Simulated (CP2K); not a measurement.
# CH9NSi2 (SMILES NC([SiH3])[SiH3]) at GFN1-xTB

Aim: the energy difference between two shapes of CH9NSi2 at GFN1-xTB, from 2 runs. 

The results are computed with CP2K 2026.2.

5 further runs of the same task are left out: 2 that didn't finish, 3 set aside as unsound or not needed.

**1. Starting point**

The species is CH9NSi2 (13 atoms), meant as a singlet with charge 0. As SMILES, `NC([SiH3])[SiH3]`. Geometry: a rough force-field guess. This is one conformer, not always the lowest.

Bond lengths: N1–C2 1.475 Å, C2–Si3 1.848 Å, C2–Si4 1.864 Å, N1–H5 0.969 Å, N1–H6 1.070 Å, C2–H7 1.068 Å, Si3–H8 1.437 Å, Si3–H9 1.532 Å, Si3–H10 1.520 Å, Si4–H11 1.496 Å, Si4–H12 1.437 Å, Si4–H13 1.544 Å. Some angles: N1–C2–Si3 112.3°, N1–C2–Si4 109.2°, Si3–C2–Si4 104.3°, N1–C2–H7 110.1°, Si3–C2–H7 108.6°, Si4–C2–H7 112.2°, C2–N1–H5 116.0°, C2–N1–H6 109.1°, C2–Si3–H8 114.8°, C2–Si3–H9 110.7°.

**2. Energy and forces at GFN1-xTB**

The input, gas.inp:

```
&GLOBAL
   PROJECT gas
   RUN_TYPE ENERGY_FORCE
   PRINT_LEVEL MEDIUM
&END

&FORCE_EVAL
   METHOD QUICKSTEP
   &DFT
      &QS
         METHOD XTB
         EPS_DEFAULT 1.0E-10
         &XTB
            GFN_TYPE TBLITE
            &TBLITE
               METHOD GFN1
            &END
            CHECK_ATOMIC_CHARGES F
         &END
      &END
      &POISSON
         PERIODIC NONE
         POISSON_SOLVER ANALYTIC
      &END
      &SCF
         SCF_GUESS ATOMIC
         EPS_SCF 1.0E-07
         MAX_SCF 150
         ADDED_MOS 2
         &DIAGONALIZATION
            ALGORITHM STANDARD
         &END
         &MIXING
            METHOD DIRECT_P_MIXING
            ALPHA 0.4
         &END
         &SMEAR ON
            METHOD FERMI_DIRAC
            ELECTRONIC_TEMPERATURE [K] 300
         &END
      &END
      &PRINT
         &MOMENTS
            PERIODIC F
            REFERENCE COM
            MAX_MOMENT 1
         &END
         &MO ON
            ENERGIES T
            OCCUPATION_NUMBERS T
            NDIGITS 6
            &EACH
               QS_SCF 0
            &END
            ADD_LAST NUMERIC
         &END
         &HIRSHFELD OFF
         &END
      &END
   &END
   &SUBSYS
      &CELL
         ABC 15 16.5 16.9
         PERIODIC NONE
      &END
      &COORD
         N      7.872150     9.587500     7.649900
         C      6.994550     8.593800     8.297100
         Si     7.567550     8.155300     9.998400
         Si     7.083750     6.988800     7.353600
         H      8.810150     9.350700     7.589000
         H      7.786550    10.520600     8.167100
         H      5.997150     8.971400     8.359300
         H      6.760050     7.175100    10.671700
         H      7.613250     9.399500    10.891700
         H      9.002850     7.655500     9.999400
         H      6.451850     7.161400     6.008300
         H      8.413750     6.456900     7.240100
         H      6.118250     5.979400     8.012400
      &END
   &END
   &PRINT
      &FORCES ON
      &END
   &END
&END
```

The run is started by

```console
$ OMP_NUM_THREADS=1 cp2k.psmp gas.inp > gas.out
```

What it wrote:

```text
CP2K| version string:                                       CP2K version 2026.2
[...]
 GLOBAL| Method name                                                        CP2K
[...]
 GLOBAL| Run type                                                   ENERGY_FORCE
[...]
                             - Atoms:                                         13
[...]
                             - Spherical basis functions:                     44
[...]
 Number of electrons:                                                         26
[...]
  *** SCF run converged in    13 steps ***
[...]
  Fermi energy:                                                -0.25504222295957
[...]
 TB_DIPOLE| Moment [Debye]          0.26596886       0.62503497       0.13242569
 TB_DIPOLE| Derivative [a.u.]       0.00000000       0.00000000       0.00000000
[...]
 ENERGY| Total FORCE_EVAL ( QS ) energy [hartree]            -13.855769568636566
 FORCES| Atomic forces [hartree/bohr]
 FORCES|   Atom     x               y               z               |f|
 FORCES|      1 -4.00039694E-02  6.04027831E-02  9.89584179E-03   7.31214159E-02
 FORCES|      2  1.04779524E-02 -1.12563057E-02  1.73783806E-03   1.54761748E-02
 FORCES|      3  3.14591517E-02  1.33109032E-02  3.30395634E-02   4.75233744E-02
 FORCES|      4 -3.27086193E-02 -2.03182600E-02 -1.24022648E-02   4.04536975E-02
 FORCES|      5  3.80910631E-02 -1.48682287E-02  1.63660551E-03   4.09227539E-02
 FORCES|      6  4.90275335E-03 -3.26551571E-02 -1.84425052E-02   3.78222457E-02
 FORCES|      7 -2.13780198E-02  1.04897414E-02 -5.00316095E-03   2.43328179E-02
 FORCES|      8 -3.68793406E-03 -3.55421250E-03  2.40695011E-03   5.65921310E-03
 FORCES|      9 -6.45749446E-04 -1.61849742E-02 -1.12714247E-02   1.97336108E-02
 FORCES|     10 -1.63727132E-02  5.27298809E-03 -6.85961935E-04   1.72145487E-02
 FORCES|     11  9.55214911E-03 -1.53456489E-03  7.80872225E-03   1.24328028E-02
 FORCES|     12  3.34576915E-03 -1.81326032E-03 -6.77085946E-04   3.86529812E-03
 FORCES|     13  1.69681666E-02  1.27085475E-02 -8.04311751E-03   2.26741614E-02
[...]
```

Wall time 0.28 s (1 thread of Arm Neoverse V1, shared host).

**3. The distorted shape**

The input, calc.inp:

```
&GLOBAL
  PROJECT calc
  RUN_TYPE ENERGY_FORCE
  PRINT_LEVEL MEDIUM
&END GLOBAL
&FORCE_EVAL
  METHOD Quickstep
  &DFT
    ! Quickstep
    &QS
      METHOD XTB
      EPS_DEFAULT 1.0E-10
      &XTB
        GFN_TYPE TBLITE
        &TBLITE
          METHOD GFN1
        &END TBLITE
        CHECK_ATOMIC_CHARGES F
      &END XTB
    &END QS
    ! cluster boundary conditions
    &POISSON
      PERIODIC NONE
      POISSON_SOLVER ANALYTIC
    &END POISSON
    &SCF
      SCF_GUESS ATOMIC
      EPS_SCF 1.0E-07
      MAX_SCF 150
      ADDED_MOS 2
      &DIAGONALIZATION
        ALGORITHM STANDARD
      &END DIAGONALIZATION
      &MIXING
        METHOD DIRECT_P_MIXING
        ALPHA 0.4
      &END MIXING
      &SMEAR ON
        METHOD FERMI_DIRAC
        ELECTRONIC_TEMPERATURE [K] 300
      &END SMEAR
    &END SCF
    &PRINT
      &MOMENTS
        PERIODIC F
        REFERENCE COM
        MAX_MOMENT 1
      &END MOMENTS
      &MO ON
        ENERGIES T
        OCCUPATION_NUMBERS T
        NDIGITS 6
        &EACH
          QS_SCF 0
        &END EACH
        ADD_LAST NUMERIC
      &END MO
      &HIRSHFELD OFF
      &END HIRSHFELD
    &END PRINT
  &END DFT
  &SUBSYS
    ! vacuum box
    &CELL
      ABC 15 16.5 16.9
      PERIODIC NONE
    &END CELL
    &COORD
      N      7.931374     9.599726     7.640796
      C      7.034123     8.660328     8.409635
      Si     7.586123     8.198080    10.054458
      Si     7.083970     7.032736     7.414595
      H      8.767708     9.315972     7.590001
      H      7.796206    10.520824     8.171976
      H      5.993238     9.024462     8.357529
      H      6.822560     7.205210    10.670791
      H      7.762607     9.430664    10.918827
      H      9.006762     7.715345    10.006241
      H      6.416139     7.199170     5.981173
      H      8.463091     6.458858     7.272157
      H      6.139868     5.979176     8.014864
    &END COORD
  &END SUBSYS
  ! extra output
  &PRINT
    &FORCES ON
    &END FORCES
  &END PRINT
&END FORCE_EVAL
```

The run is started by

```console
$ OMP_NUM_THREADS=1 cp2k.psmp calc.inp > calc.out
```

What it wrote:

```text
CP2K| version string:                                       CP2K version 2026.2
[...]
 GLOBAL| Method name                                                        CP2K
[...]
 GLOBAL| Run type                                                   ENERGY_FORCE
[...]
                             - Atoms:                                         13
[...]
                             - Spherical basis functions:                     44
[...]
 Number of electrons:                                                         26
[...]
  *** SCF run converged in    13 steps ***
[...]
  Fermi energy:                                                -0.25508584873943
[...]
 TB_DIPOLE| Moment [Debye]          0.03290927       0.55049087       0.17613302
 TB_DIPOLE| Derivative [a.u.]       0.00000000       0.00000000       0.00000000
[...]
 ENERGY| Total FORCE_EVAL ( QS ) energy [hartree]            -13.832722420890551
 FORCES| Atomic forces [hartree/bohr]
 FORCES|   Atom     x               y               z               |f|
 FORCES|      1 -1.78760794E-01  8.82081289E-02  3.35690924E-02   2.02145936E-01
 FORCES|      2 -1.26533654E-02 -7.47111513E-03 -3.79642745E-02   4.07088609E-02
 FORCES|      3  4.75403139E-02  2.08663991E-02  3.69444199E-02   6.37210971E-02
 FORCES|      4 -2.07889956E-02 -1.89679332E-02 -2.69808547E-02   3.89862970E-02
 FORCES|      5  1.59558851E-01 -5.03183989E-02 -3.71978128E-03   1.67346362E-01
 FORCES|      6  1.62645617E-02 -2.98106951E-02 -2.58150755E-02   4.26571405E-02
 FORCES|      7 -1.13831899E-05  4.09137824E-03 -2.08977059E-03   4.59419706E-03
 FORCES|      8 -1.35817188E-02 -1.28720063E-02  1.08590221E-02   2.16349253E-02
 FORCES|      9 -5.66846221E-03 -1.35686385E-02 -5.93254123E-03   1.58566850E-02
 FORCES|     10 -1.09842554E-02  1.15578562E-03 -1.00979198E-03   1.10909597E-02
 FORCES|     11  1.79654083E-02 -8.91771858E-04  2.72404436E-02   3.26434208E-02
 FORCES|     12 -1.41931977E-02  6.39088822E-03  5.75367840E-04   1.55763077E-02
 FORCES|     13  1.53130373E-02  1.31879788E-02 -5.67625607E-03   2.09912310E-02
[...]
```

It took 0.28 s on 1 thread of Arm Neoverse V1, shared host.

**4. Results**

Level: GFN1-xTB.

| quantity | value |
| --- | --- |
| first shape: total energy | -13.85577 Eh |
| first shape: dipole moment (from atomic charges alone) | 0.69 D |
| first shape: HOMO energy | -10.46 eV |
| first shape: LUMO energy | -6.04 eV |
| first shape: HOMO–LUMO gap | 4.42 eV |
| first shape: largest force on an atom | 3.760 eV/Å |
| distorted shape: total energy | -13.83272 Eh |
| distorted shape: dipole moment (from atomic charges alone) | 0.58 D |
| distorted shape: HOMO energy | -10.67 eV |
| distorted shape: LUMO energy | -6.05 eV |
| distorted shape: HOMO–LUMO gap | 4.62 eV |
| distorted shape: largest force on an atom | 10.395 eV/Å |
| energy change with the atoms displaced | 0.627 eV |

With the atoms displaced the energy rises by 0.63 eV (14.5 kcal/mol). The first shape isn't relaxed at this level, so the change isn't measured from a minimum. The largest force (first shape) is 3.76 eV/Å: the shape isn't a stationary point for this species at this level. The dipole (first shape) comes from point charges on the atoms alone, without atomic dipoles, so it is partial. The dipole (distorted shape) comes from point charges on the atoms alone, without atomic dipoles, so it is partial.
